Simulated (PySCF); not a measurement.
# BF3OEt2: NMR shifts at several levels of theory

How much do the NMR shifts of BF3OEt2 (`CC[O+](CC)[B-](F)(F)F`) depend on the level of theory, and what does each level cost?

The runs use PySCF 2.14.0, with density-fitted response routines of our own; the level of theory stands in each step. All values are computed, except where a source is named. Atoms count from 0, in the outputs and in this text.

## Step 1: Starting geometry

19 atoms, charge 0, multiplicity 1; geometry from: GFN2-xTB.

Bonds of the start (Å): C0–C1 1.52, C1–O2 1.44, O2–C3 1.43, C3–C4 1.52, O2–B5 1.70, B5–F6 1.35, B5–F7 1.34, B5–F8 1.34, C0–H9 1.09, C0–H10 1.09, C0–H11 1.09, C1–H12 1.09, C1–H13 1.09, C3–H14 1.09, C3–H15 1.10, C4–H16 1.09, C4–H17 1.09, C4–H18 1.09.

## Step 2: Geometry optimisation at PBE0-D3(BJ)/def2-SVP

What the job is given:

```
{"job": {"xc": "PBE0", "basis": "def2-SVP", "d3": "d3bj", "grid": 1, "kind": "geom"}, "charge": 0, "multiplicity": 1}
C      2.308210    -0.262550    -0.816580
C      1.044950    -0.572540    -0.027400
O     -0.008960     0.325840    -0.434340
C     -1.273640    -0.286390    -0.725720
C     -1.992570    -0.848050     0.491630
B     -0.089620     1.743590     0.500040
F     -0.190320     1.318950     1.777150
F     -1.184810     2.370520     0.040390
F      1.070460     2.361090     0.225240
H      3.097370    -0.945750    -0.515370
H      2.125500    -0.376810    -1.882400
H      2.628650     0.756740    -0.625150
H      0.715800    -1.596180    -0.223570
H      1.219860    -0.454070     1.045460
H     -1.870510     0.504430    -1.184710
H     -1.087610    -1.068170    -1.471200
H     -2.165760    -0.061480     1.220170
H     -2.951750    -1.251590     0.180620
H     -1.414850    -1.639060     0.963910
```

The program printed:

```text
step   0  E = -557.24351479  max force = 0.014249
step   1  E = -557.24542833  max force = 0.005784
step   2  E = -557.24574482  max force = 0.004243
step   3  E = -557.24585950  max force = 0.002922
step   4  E = -557.24593935  max force = 0.001295
step   5  E = -557.24597590  max force = 0.000946
step   6  E = -557.24600995  max force = 0.002589
step   7  E = -557.24608453  max force = 0.002910
step   8  E = -557.24625883  max force = 0.002834
step   9  E = -557.24640070  max force = 0.001706
step  10  E = -557.24645603  max force = 0.000677
step  11  E = -557.24646785  max force = 0.000858
step  12  E = -557.24647110  max force = 0.000890
step  13  E = -557.24647423  max force = 0.000666
step  14  E = -557.24647505  max force = 0.000228
step  15  E = -557.24647659  max force = 0.000204
step  16  E = -557.24647916  max force = 0.000285
step  17  E = -557.24648266  max force = 0.000293
step  18  E = -557.24648569  max force = 0.000193
step  19  E = -557.24648947  max force = 0.000134
step  20  E = -557.24649307  max force = 0.000131
step  21  E = -557.24649853  max force = 0.000288
step  22  E = -557.24650555  max force = 0.000389
step  23  E = -557.24651361  max force = 0.000378
step  24  E = -557.24651760  max force = 0.000282
step  25  E = -557.24651776  max force = 0.000127
step  26  E = -557.24651640  max force = 0.000103
optimisation converged
```

Wall time 6.9 min (1 thread, shared host).

Relaxation path:

| step | energy from step 0 (eV) | largest force component (eV/Å) |
| --- | --- | --- |
| 0 | 0.0000 | 0.7327 |
| 1 | -0.0521 | 0.2974 |
| 2 | -0.0607 | 0.2182 |
| 3 | -0.0638 | 0.1503 |
| 4 | -0.0660 | 0.0666 |
| 5 | -0.0670 | 0.0486 |
| 6 | -0.0679 | 0.1331 |
| 7 | -0.0699 | 0.1496 |
| 8 | -0.0747 | 0.1457 |
| 9 | -0.0785 | 0.0877 |
| 10 | -0.0800 | 0.0348 |
| 11 | -0.0804 | 0.0441 |
| 12 | -0.0804 | 0.0458 |
| 13 | -0.0805 | 0.0342 |
| 14 | -0.0806 | 0.0117 |
| 15 | -0.0806 | 0.0105 |
| 16 | -0.0807 | 0.0147 |
| 17 | -0.0808 | 0.0151 |
| 18 | -0.0808 | 0.0099 |
| 19 | -0.0809 | 0.0069 |
| 20 | -0.0810 | 0.0067 |
| 21 | -0.0812 | 0.0148 |
| 22 | -0.0814 | 0.0200 |
| 23 | -0.0816 | 0.0194 |
| 24 | -0.0817 | 0.0145 |
| 25 | -0.0817 | 0.0065 |
| 26 | -0.0817 | 0.0053 |

Distances of close pairs at the start and the end, largest changes first:

| bond | before (Å) | after (Å) | change (Å) |
| --- | --- | --- | --- |
| O2–B5 | 1.700 | 1.654 | -0.046 |
| C0–C1 | 1.521 | 1.507 | -0.015 |
| B5–F8 | 1.343 | 1.357 | +0.015 |
| C4–H17 | 1.086 | 1.100 | +0.014 |
| B5–F7 | 1.343 | 1.357 | +0.014 |
| C0–H9 | 1.086 | 1.100 | +0.014 |
| C0–H11 | 1.085 | 1.099 | +0.013 |
| C0–H10 | 1.087 | 1.100 | +0.013 |

The end geometry stands in the next job.

| at the end point | value |
| --- | --- |
| point group (found at 0.08 Å tolerance) | C1 |
| rotational constants (GHz, main isotopes) | 1.694, 1.515, 1.037 |
| dipole moment (D) | 5.69 |

## Step 3: NMR shieldings: PBE/pcSseg-1

What the job is given:

```
{"job": {"kind": "nmr", "xc": "PBE", "basis": "pcSseg-1", "pop": false}, "charge": 0, "multiplicity": 1}
C      2.014884    -0.680652    -1.156676
C      1.122361    -0.557505     0.050801
O      0.053077     0.370004    -0.205509
C     -1.216990    -0.165247    -0.611383
C     -2.052072    -0.616112     0.561596
B      0.115674     1.805037     0.614059
F     -0.018899     1.450859     1.921973
F     -0.936453     2.489033     0.097700
F      1.347464     2.272349     0.287892
H      2.843636    -1.371427    -0.941522
H      1.467241    -1.066915    -2.029580
H      2.434114     0.303057    -1.409292
H      0.674251    -1.518504     0.346925
H      1.661730    -0.159984     0.919870
H     -1.704072     0.647044    -1.164215
H     -1.004074    -0.984145    -1.315582
H     -2.271728     0.229208     1.227061
H     -3.003150    -1.030324     0.195173
H     -1.546593    -1.397254     1.148878
```

Method: GIAO PBE/pcSseg-1 NMR shielding, non-relativistic, gas phase.

The program printed:

```text
coarse grid: 15976 points
cycle   1  E = -557.2972632214  dE =  7.432e-01  |g| = 9.868e-01  |ddm| = 3.620e+00
cycle   2  E = -557.0414174664  dE =  2.558e-01  |g| = 1.619e+00  |ddm| = 1.582e+00
cycle   3  E = -557.4635811454  dE = -4.222e-01  |g| = 8.998e-02  |ddm| = 9.708e-01
cycle   4  E = -557.4649236697  dE = -1.343e-03  |g| = 4.193e-02  |ddm| = 8.857e-02
cycle   5  E = -557.4653137371  dE = -3.901e-04  |g| = 7.047e-03  |ddm| = 3.329e-02
cycle   6  E = -557.4653241511  dE = -1.041e-05  |g| = 1.726e-03  |ddm| = 6.797e-03
cycle   7  E = -557.4653246705  dE = -5.194e-07  |g| = 7.506e-04  |ddm| = 1.842e-03
final grid: 155784 points
cycle   8  E = -557.5670370390  dE = -8.453e-05  |g| = 2.185e-02  |ddm| = 4.008e-02
cycle   9  E = -557.5668122960  dE =  2.247e-04  |g| = 4.157e-02  |ddm| = 3.505e-02
cycle  10  E = -557.5671242222  dE = -3.119e-04  |g| = 4.141e-03  |ddm| = 2.387e-02
cycle  11  E = -557.5671278995  dE = -3.677e-06  |g| = 5.106e-04  |ddm| = 3.592e-03
cycle  12  E = -557.5671279566  dE = -5.710e-08  |g| = 1.472e-04  |ddm| = 5.154e-04
cycle  13  E = -557.5671279599  dE = -3.303e-09  |g| = 5.153e-05  |ddm| = 1.222e-04
cycle  14  E = -557.5671279603  dE = -3.656e-10  |g| = 1.216e-05  |ddm| = 3.079e-05
converged SCF energy = -557.5671279603

GIAO shielding tensors (ppm)
atom      isotropic    diamagn.    paramagn.     s11        s22        s33       span
  0 C      165.240     247.762     -82.523    146.644    167.911    181.163     34.519
  1 C      111.302     249.230    -137.927     77.017     92.258    164.631     87.614
  2 O      245.386     407.568    -162.182    196.253    240.249    299.657    103.404
  3 C      110.244     248.042    -137.798     74.093     92.512    164.127     90.035
  4 C      167.449     249.603     -82.153    150.194    172.570    179.583     29.389
  5 B       94.768     193.884     -99.116     82.880     99.540    101.884     19.003
  6 F      322.314     472.250    -149.936    262.809    331.961    372.171    109.363
  7 F      328.118     470.930    -142.812    289.440    327.584    367.329     77.888
  8 F      323.782     470.709    -146.926    259.215    332.448    379.684    120.469
  9 H       30.337      27.871       2.465     26.295     26.972     37.744     11.449
 10 H       29.924      30.415      -0.491     25.671     29.095     35.004      9.333
 11 H       29.549      29.751      -0.202     24.810     29.406     34.431      9.621
 12 H       27.818      33.499      -5.680     22.509     28.952     31.993      9.484
 13 H       26.892      32.496      -5.604     22.328     27.711     30.636      8.307
 14 H       26.716      31.423      -4.707     22.662     26.234     31.251      8.589
 15 H       27.772      32.632      -4.861     22.047     28.720     32.548     10.500
 16 H       29.320      30.349      -1.028     24.453     29.888     33.619      9.166
 17 H       30.520      28.121       2.399     26.395     27.096     38.068     11.674
 18 H       29.890      31.488      -1.598     25.912     29.264     34.495      8.583
```

Wall time 58 s (1 thread, shared host).

The references, computed at this level on geometries of the same kind, shield at (ppm): 1H TMS 31.20, 13C TMS 180.0, 19F CFCl3 144.7, 17O H2O 334.6, 11B BF3·OEt2 94.8. Their shielding less the atom's gives the shift. The references are single molecules in the gas phase, so shifts against H2O, NH3, PH3, H3PO4 or CFCl3 are not on the usual liquid scales and can be off by tens of ppm. Atoms listed in one row are averaged.

| atoms | environment | σ (ppm) | δ (ppm) |
| --- | --- | --- | --- |
| C1, C3 | sp3 CH2 bonded to O | 110.8 | 69.3 |
| C0, C4 | methyl carbon | 166.3 | 13.7 |
| H12, H13, H14, H15 | hydrogen on an sp3 CH2 bonded to O | 27.30 | 3.90 |
| H9, H10, H11, H16, H17, H18 | hydrogen on a methyl carbon | 29.92 | 1.27 |
| O2 | donor oxygen of a Lewis adduct | 245.4 | 89.2 |
| B5 | boron bonded to 3 F, O | 94.8 | 0.0 |
| F6, F7, F8 | fluorine bonded to B | 324.7 | -180.0 |

## Step 4: Shielding tensors: KT2/pcSseg-1

Same as in step 3 but for these lines:

```diff
@@ -1,2 +1,2 @@
-{"job": {"kind": "nmr", "xc": "PBE", "basis": "pcSseg-1", "pop": false}, "charge": 0, "multiplicity": 1}
+{"job": {"kind": "nmr", "xc": "KT2", "basis": "pcSseg-1", "pop": false}, "charge": 0, "multiplicity": 1}
 C      2.014884    -0.680652    -1.156676
```

Level: GIAO KT2/pcSseg-1 NMR shielding, non-relativistic, gas phase.

The program printed:

```text
coarse grid: 15976 points
cycle   1  E = -565.9428086063  dE =  8.431e-01  |g| = 1.175e+00  |ddm| = 3.592e+00
cycle   2  E = -565.5913283223  dE =  3.515e-01  |g| = 1.911e+00  |ddm| = 1.823e+00
cycle   3  E = -566.1632518195  dE = -5.719e-01  |g| = 1.028e-01  |ddm| = 1.175e+00
cycle   4  E = -566.1650348208  dE = -1.783e-03  |g| = 5.028e-02  |ddm| = 1.087e-01
cycle   5  E = -566.1656164093  dE = -5.816e-04  |g| = 1.103e-02  |ddm| = 4.308e-02
cycle   6  E = -566.1656340152  dE = -1.761e-05  |g| = 6.186e-03  |ddm| = 1.096e-02
cycle   7  E = -566.1656405925  dE = -6.577e-06  |g| = 1.042e-03  |ddm| = 4.040e-03
final grid: 155784 points
cycle   8  E = -566.3255174663  dE = -2.199e-04  |g| = 5.181e-02  |ddm| = 5.496e-02
cycle   9  E = -566.3246618482  dE =  8.556e-04  |g| = 9.029e-02  |ddm| = 7.519e-02
cycle  10  E = -566.3259060178  dE = -1.244e-03  |g| = 7.241e-03  |ddm| = 5.140e-02
cycle  11  E = -566.3259154682  dE = -9.450e-06  |g| = 7.162e-04  |ddm| = 4.790e-03
cycle  12  E = -566.3259155407  dE = -7.259e-08  |g| = 1.554e-04  |ddm| = 5.008e-04
cycle  13  E = -566.3259155455  dE = -4.749e-09  |g| = 6.312e-05  |ddm| = 1.609e-04
cycle  14  E = -566.3259155463  dE = -8.406e-10  |g| = 1.290e-05  |ddm| = 4.526e-05
converged SCF energy = -566.3259155463

GIAO shielding tensors (ppm)
atom      isotropic    diamagn.    paramagn.     s11        s22        s33       span
  0 C      167.897     248.567     -80.670    149.378    170.614    183.700     34.323
  1 C      115.513     250.508    -134.995     82.245     97.297    166.998     84.753
  2 O      246.288     408.265    -161.977    200.172    242.316    296.376     96.204
  3 C      114.351     249.274    -134.923     79.142     97.334    166.578     87.436
  4 C      169.923     250.564     -80.641    152.403    175.097    182.269     29.867
  5 B       99.896     194.638     -94.742     88.013    104.672    107.003     18.990
  6 F      323.656     473.474    -149.818    264.075    331.662    375.230    111.155
  7 F      330.514     472.180    -141.666    292.619    327.519    371.404     78.784
  8 F      326.258     471.950    -145.691    261.362    333.287    384.126    122.765
  9 H       30.279      27.797       2.482     26.227     26.877     37.732     11.506
 10 H       29.898      30.528      -0.630     25.620     29.037     35.038      9.418
 11 H       29.533      29.845      -0.312     24.792     29.340     34.467      9.676
 12 H       27.787      33.727      -5.940     22.448     28.935     31.978      9.531
 13 H       26.861      32.665      -5.804     22.257     27.671     30.653      8.396
 14 H       26.692      31.592      -4.901     22.625     26.171     31.280      8.655
 15 H       27.740      32.834      -5.094     22.000     28.671     32.549     10.549
 16 H       29.318      30.445      -1.127     24.466     29.836     33.652      9.187
 17 H       30.466      28.053       2.413     26.337     26.996     38.064     11.727
 18 H       29.861      31.659      -1.799     25.870     29.206     34.506      8.636
```

Wall time 49 s (1 thread, shared host).

Key values: δ C1 68.3, C0 14.3, O2 84.4, B5 0.0, H12 3.91, H9 1.29 ppm (means over like atoms).

[end of part 1 of 2]
